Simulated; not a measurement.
# SiTe2: from a guess to a relaxed structure

Where does this trial cell of SiTe2 go when cell and atoms are let free?

Program: an electronic-structure code. Level of theory: DFT PBE, scalar-relativistic, plane waves, PAW. These are calculated values, not measurements.

## Step 1: The structure to begin with

Symmetry: P4mm, No. 99, tetragonal system. The conventional cell has a = 6.231 Å, b = 6.231 Å, c = 4.753 Å, α = 90.00°, β = 90.00°, γ = 90.00°. Around Si (site symmetry 4mm) lie 1 Si at 1.94 Å. Around Te (site symmetry m) lie 1 Te at 2.27 Å.

As a file:

```cif
data_structure
_symmetry_space_group_name_H-M 'P4mm'
_symmetry_Int_Tables_number 99
_cell_length_a 6.2309
_cell_length_b 6.2309
_cell_length_c 4.7533
_cell_angle_alpha 90.000
_cell_angle_beta 90.000
_cell_angle_gamma 90.000
_cell_volume 184.54
loop_
_atom_site_label
_atom_site_type_symbol
_atom_site_symmetry_multiplicity
_atom_site_Wyckoff_symbol
_atom_site_fract_x
_atom_site_fract_y
_atom_site_fract_z
_atom_site_occupancy
Si1 Si 1 a 0.00000 0.00000 0.60971 1
Si2 Si 1 a 0.00000 0.00000 0.20130 1
Te1 Te 4 f 0.18218 0.50000 0.75493 1
```

Recipe of the guess: random cell by space group and Wyckoff sites (P4mm, No. 99). Lengths come from tabulated atomic sizes and are only a guess.

## Step 2: A first look at the guess

input.yaml

```yaml
crystal:
  lattice:
    - [6.23093986, 0.0, 0.0]
    - [0.0, 6.23093986, 0.0]
    - [0.0, 0.0, 4.75328866]
  atoms:
    - { symbol: Si, position: [0.0, 0.0, 0.6097107] }
    - { symbol: Si, position: [0.0, 0.0, 0.20130471] }
    - { symbol: Te, position: [0.18217544, 0.5, 0.75493245] }
    - { symbol: Te, position: [0.81782456, 0.5, 0.75493245] }
    - { symbol: Te, position: [0.5, 0.18217544, 0.75493245] }
    - { symbol: Te, position: [0.5, 0.81782456, 0.75493245] }
basis:
  ecutwfc: 420
kpoints:
  mp_grid: { grid: [4, 4, 4] }
hamiltonian:
  xc: pbe
scf:
  occupations: { method: gaussian, width: 0.1 }
  lower_state_search: "off"
output:
  forces: true
  stress: true
  eigenvalues: true
```

Launch:

```console
$ dft run input.yaml --threads 1 --pin off --max-ram 2560MiB --backend cpu --events-out ev --progress --plain --runs-dir out
```

Log, cut to the lines that bear on the results:

```text
[...]
SCF converged after 8 iterations
Free energy (F): -29180.498206 eV
[...]
E sigma→0 (E₀):  -29180.481191 eV
Entropy (-TS):   -0.034029 eV (-5.671 meV/atom)
Fermi energy:    7.628153 eV
[...]
--- Forces (eV/Å), atoms counted from 1 ---
  atom   1  Si    -0.00000000     0.00000000     5.88044357
  atom   2  Si     0.00000000     0.00000000    -5.99325171
  atom   3  Te     7.43259257     0.00000000     0.02824241
  atom   4  Te    -7.43259257     0.00000000     0.02824241
  atom   5  Te     0.00000000     7.43259257     0.02824241
  atom   6  Te     0.00000000    -7.43259257     0.02824241
[...]
--- Stress (GPa, compression-positive) ---
       30.710708       0.000000      -0.000000
        0.000000      30.710708       0.000000
       -0.000000       0.000000       5.561667
  P = ⅓ Tr σ = 22.3277 GPa (223.277 kbar)
--- Band table (eV; the first three rows and the last of 18) ---
[...]
```

Wall time 17 s (1 thread of AMD EPYC (Zen 3), shared host); peak memory 0.43 GiB.

The probe gives pressure 22.3 GPa, largest force 7.43 eV/Å, gap on this mesh none (metal). A cheap, loose relaxation comes first.

(Continued in part 2 of 4.)
